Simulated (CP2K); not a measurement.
**C2H6O2Si (SMILES O=C[SiH2]CO): PM6**

What is the energy change on altering one bond length of C2H6O2Si at PM6? 

The results are computed with CP2K 2026.2.

3 further runs of the same task are left out: 3 set aside as unsound or not needed.

### Step 1. The molecule

The species is C2H6O2Si (11 atoms), meant as a singlet with charge 0. As SMILES, `O=C[SiH2]CO`. The coordinates come from a GFN2-xTB relaxation. This is one conformer, not always the lowest.

Bond lengths: O1–C2 1.205 Å, C2–Si3 1.926 Å, Si3–C4 1.905 Å, C4–O5 1.421 Å, C2–H6 1.112 Å, Si3–H7 1.464 Å, Si3–H8 1.464 Å, C4–H9 1.097 Å, C4–H10 1.098 Å, O5–H11 0.964 Å. Some angles: O1–C2–Si3 124.2°, C2–Si3–C4 107.6°, Si3–C4–O5 106.0°, O1–C2–H6 118.9°, Si3–C2–H6 116.9°, C2–Si3–H7 107.5°, C2–Si3–H8 107.5°, C4–Si3–H7 111.5°, C4–Si3–H8 111.4°, Si3–C4–H9 111.4°.

### Step 2. Energy and forces at PM6

molecule.xyz

```xyz
11

O     -1.112420     2.251460     0.365370
C      0.022970     2.051520     0.014910
Si     0.786490     0.300740    -0.231670
C     -0.568150    -0.979210     0.160790
O      0.027950    -2.254150    -0.034180
H      0.685190     2.922260    -0.183100
H      1.919390     0.180650     0.688300
H      1.226430     0.204440    -1.624920
H     -1.437820    -0.857540    -0.497490
H     -0.928820    -0.878120     1.192400
H     -0.621210    -2.942050     0.149590
```

job.inp

```
&GLOBAL
    PROJECT job
    RUN_TYPE ENERGY_FORCE
    PRINT_LEVEL MEDIUM
&END GLOBAL

&FORCE_EVAL
    METHOD Quickstep
    &DFT
        &QS
            METHOD PM6
            EPS_DEFAULT 1.0E-10
            &SE
                &COULOMB
                    CUTOFF [angstrom] 50
                    RC_RANGE [angstrom] 0
                &END COULOMB
                &EXCHANGE
                    CUTOFF [angstrom] 50
                    RC_RANGE [angstrom] 0
                &END EXCHANGE
            &END SE
        &END QS
        &POISSON
            PERIODIC NONE
            POISSON_SOLVER ANALYTIC
        &END POISSON
        &SCF
            SCF_GUESS ATOMIC
            EPS_SCF 1.0E-06
            MAX_SCF 30
            &OT
                MINIMIZER DIIS
                PRECONDITIONER FULL_SINGLE_INVERSE
            &END OT
            &OUTER_SCF
                EPS_SCF 1.0E-06
                MAX_SCF 5
            &END OUTER_SCF
        &END SCF
        &PRINT
            &MOMENTS
                PERIODIC F
                REFERENCE COM
                MAX_MOMENT 1
            &END MOMENTS
            &MO_CUBES
                NLUMO 5
                NHOMO -1
                WRITE_CUBE F
            &END MO_CUBES
            &HIRSHFELD OFF
            &END HIRSHFELD
        &END PRINT
    &END DFT
    &SUBSYS
        &CELL
            ABC 15.4 17.9 14.8
            PERIODIC NONE
        &END CELL
        &TOPOLOGY
            COORD_FILE_NAME molecule.xyz
            COORD_FILE_FORMAT XYZ
            &CENTER_COORDINATES
            &END CENTER_COORDINATES
        &END TOPOLOGY
    &END SUBSYS
    &PRINT
        &FORCES ON
        &END FORCES
    &END PRINT
&END FORCE_EVAL
```

Launch:

```sh
$ OMP_NUM_THREADS=1 cp2k.psmp -i job.inp -o job.out
```

Log, shortened:

```text
CP2K| version string:                                       CP2K version 2026.2
[...]
 GLOBAL| Method name                                                        CP2K
[...]
 GLOBAL| Run type                                                   ENERGY_FORCE
[...]
                             - Atoms:                                         11
[...]
                             - Spherical basis functions:                     31
[...]
 Number of electrons:                                                         30
[...]
     1 OT DIIS     0.80E-01    0.0     0.27123703       -30.3414303773 -3.03E+01
[...]
    20 OT DIIS     0.80E-01    0.0     0.00000097       -36.0669947304 -1.01E-09
  *** SCF run converged in    20 steps ***
  Core-core repulsion energy [eV]:                           1981.81465685475519
  Core Hamiltonian energy [eV]:                             -1610.04096742131105
  Two-electron integral energy [eV]:                        -2706.41305518977015
  Electronic energy [eV]:                                   -2963.24749501619590
  Total energy [eV]:                                         -981.43283816144094
  Atomic reference energy [eV]:                               978.81041199875142
  Heat of formation [kcal/mol]:                               -60.47458875171395
[...]
 SE_DIPOLE| Moment [Debye]         -0.99031028       0.51638708       0.32126649
 SE_DIPOLE| Derivative [a.u.]       0.00000000       0.00000000       0.00000000
 *** WARNING in qs_scf_post_se.F:140 :: Printing of MO cube files not ***
 *** implemented for Semi-Empirical method.                           ***
 ENERGY| Total FORCE_EVAL ( QS ) energy [hartree]            -36.066994730567487
 FORCES| Atomic forces [hartree/bohr]
 FORCES|   Atom     x               y               z               |f|
 FORCES|      1 -1.99540647E-02  9.88702653E-03  6.20638491E-03   2.31178979E-02
 FORCES|      2  1.32392627E-02 -8.60192405E-03 -4.14831099E-03   1.63242047E-02
 FORCES|      3  4.42215047E-03 -5.57893129E-03 -1.37597680E-03   7.25073799E-03
 FORCES|      4  3.79273888E-03  1.84822346E-02 -9.40730846E-04   1.88908136E-02
 FORCES|      5  7.91753943E-03 -1.38906823E-02 -2.52518723E-03   1.61868791E-02
 FORCES|      6  1.62069592E-03  3.45389797E-03 -4.57043513E-04   3.84251938E-03
 FORCES|      7  2.39451952E-03  2.12900126E-03  2.54198116E-03   4.08999246E-03
 FORCES|      8  6.16189909E-04  2.18091939E-03 -3.42364807E-03   4.10578440E-03
 FORCES|      9 -6.69891362E-03 -4.24359788E-04 -4.42405485E-03   8.03914089E-03
 FORCES|     10 -3.13899528E-03 -5.84452618E-04  7.38095424E-03   8.04197499E-03
 FORCES|     11 -4.21112324E-03 -7.05272974E-03  1.16563199E-03   8.29658084E-03
 FORCES| Sum     5.55111512E-17  4.38885039E-16  2.49800181E-16
 FORCES| Total atomic force                                       5.08037101E-16
[...]
```

Run time: 1 s. Hardware: 1 thread of Arm Neoverse N1, shared host; peak memory 0.14 GiB.

### Step 3. The distorted shape at the same level

molecule.xyz

```xyz
11

O     -1.046227     2.338496     0.345578
C      0.089163     2.138556    -0.004882
Si     0.852683     0.387776    -0.251462
C     -0.501957    -0.892174     0.140998
O      0.094143    -2.167114    -0.053972
H      0.685190     2.922260    -0.183100
H      1.985583     0.267686     0.668508
H      1.292623     0.291476    -1.644712
H     -1.371627    -0.770504    -0.517282
H     -0.862627    -0.791084     1.172608
H     -0.555017    -2.855014     0.129798
```

run.inp

```
&global
 project_name run
 run_type ENERGY_FORCE
 print_level MEDIUM
&end global

&force_eval
 method QS
 &dft
  charge 0
  multiplicity 1
  &qs
   method PM6
   eps_default 1.0E-10
   &se
    &coulomb
     cutoff [angstrom] 50
     rc_range [angstrom] 0
    &end coulomb
    &exchange
     cutoff [angstrom] 50
     rc_range [angstrom] 0
    &end exchange
   &end se
  &end qs
  &poisson
   periodic NONE
   poisson_solver ANALYTIC
  &end poisson
  &scf
   scf_guess ATOMIC
   eps_scf 1.0E-06
   max_scf 30
   &ot ON
    minimizer DIIS
    preconditioner FULL_SINGLE_INVERSE
   &end ot
   &outer_scf
    eps_scf 1.0E-06
    max_scf 5
   &end outer_scf
  &end scf
  &print
   &moments
    periodic F
    reference COM
    max_moment 1
   &end moments
   &mo_cubes
    nlumo 5
    nhomo -1
    write_cube F
   &end mo_cubes
   &hirshfeld OFF
   &end hirshfeld
  &end print
 &end dft
 &subsys
  &cell
   abc [angstrom] 15.4 17.8 14.8
   periodic NONE
  &end cell
  &topology
   coord_file_name molecule.xyz
   coord_file_format XYZ
   &center_coordinates
   &end center_coordinates
  &end topology
 &end subsys
 &print
  &forces ON
  &end forces
 &end print
&end force_eval
```

Launch:

```sh
$ OMP_NUM_THREADS=1 cp2k.psmp -i run.inp -o run.out
```

Log, shortened:

```text
CP2K| version string:                                       CP2K version 2026.2
[...]
 GLOBAL| Method name                                                        CP2K
[...]
 GLOBAL| Run type                                                   ENERGY_FORCE
[...]
                             - Atoms:                                         11
[...]
                             - Spherical basis functions:                     31
[...]
 Number of electrons:                                                         30
[...]
     1 OT DIIS     0.80E-01    0.0     0.27325477       -30.2717103548 -3.03E+01
[...]
    21 OT DIIS     0.80E-01    0.0     0.00000062       -36.0602911022 -2.24E-10
  *** SCF run converged in    21 steps ***
  Core-core repulsion energy [eV]:                           1988.27528047640772
  Core Hamiltonian energy [eV]:                             -1610.83829868429666
  Two-electron integral energy [eV]:                        -2717.37480990914810
  Electronic energy [eV]:                                   -2969.52570363887071
  Total energy [eV]:                                         -981.25042316246299
  Atomic reference energy [eV]:                               978.81041199875142
  Heat of formation [kcal/mol]:                               -56.26799860924175
[...]
 SE_DIPOLE| Moment [Debye]         -0.97304232       0.52275212       0.31598194
 SE_DIPOLE| Derivative [a.u.]       0.00000000       0.00000000       0.00000000
 *** WARNING in qs_scf_post_se.F:140 :: Printing of MO cube files not ***
 *** implemented for Semi-Empirical method.                           ***
 ENERGY| Total FORCE_EVAL ( QS ) energy [hartree]            -36.060291102296354
[...]
```

Wall time 1.1 s (1 thread of Arm Neoverse N1, shared host); peak memory 0.14 GiB.

### Step 4. Summary of results

At PM6:

| quantity | value |
| --- | --- |
| first shape: total energy | -36.06699 Eh |
| first shape: dipole moment | 1.16 D |
| first shape: heat of formation at this unrelaxed shape | -60.5 kcal/mol |
| first shape: largest force on an atom | 1.189 eV/Å |
| distorted shape: total energy | -36.06029 Eh |
| distorted shape: dipole moment | 1.15 D |
| distorted shape: heat of formation at this unrelaxed shape | -56.3 kcal/mol |
| distorted shape: largest force on an atom | 3.215 eV/Å |
| energy change with the C2–H6 bond shortened from 1.112 to 1.001 Å | 0.182 eV |

**Reading.** With the C2–H6 bond shortened from 1.112 to 1.001 Å the energy rises by 0.18 eV (17.6 kJ/mol). The first shape isn't relaxed at this level, so the change isn't measured from a minimum. The largest force (first shape) is 1.19 eV/Å: the shape isn't a stationary point for this species at this level.
